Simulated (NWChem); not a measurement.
Species: C2H2BrF; SMILES F/C=C\Br

Program: NWChem. Medium grid unless said otherwise, to which SCAN and Minnesota functionals are sensitive. Structure relaxed at the PBE0/def2-SVP level. Hybrids' shares of exact exchange are those that their runs print; pure functionals count as 0. The functionals differ in more than this share.

| row | share of exact exchange | orbital gap (eV) |
|---|---|---|
| PBE/def2-SVP | 0.00 | 5.02 |
| MN15-L/def2-SVP | 0.00 | 5.93 |
| B3LYP/def2-SVP | 0.20 | 6.77 |
| B97-2/def2-SVP | 0.21 | 6.93 |
| r2SCAN0/def2-SVP | 0.25 | 7.51 |
| Hartree-Fock/def2-SVP | 1.00 | withheld |

Q: Fit a straight line of the last column on the one before it, predict the withheld value, and compare with the run.

A: 
1. Means of the 5 shown rows: x = 0.132, y = 6.432. Slope Σ(x − x̄)(y − ȳ)/Σ(x − x̄)² = 0.4417/0.05948 = 7.426; intercept 5.452.
2. The shown rows scatter about the line by 0.313 (root mean square); the largest residual is +0.48, at MN15-L/def2-SVP.
3. At x = 1.00 (Hartree-Fock/def2-SVP; beyond the shown range) the line gives 12.88.
4. The run gives 13.93, +1.05 from the line, 3.4 times the scatter.
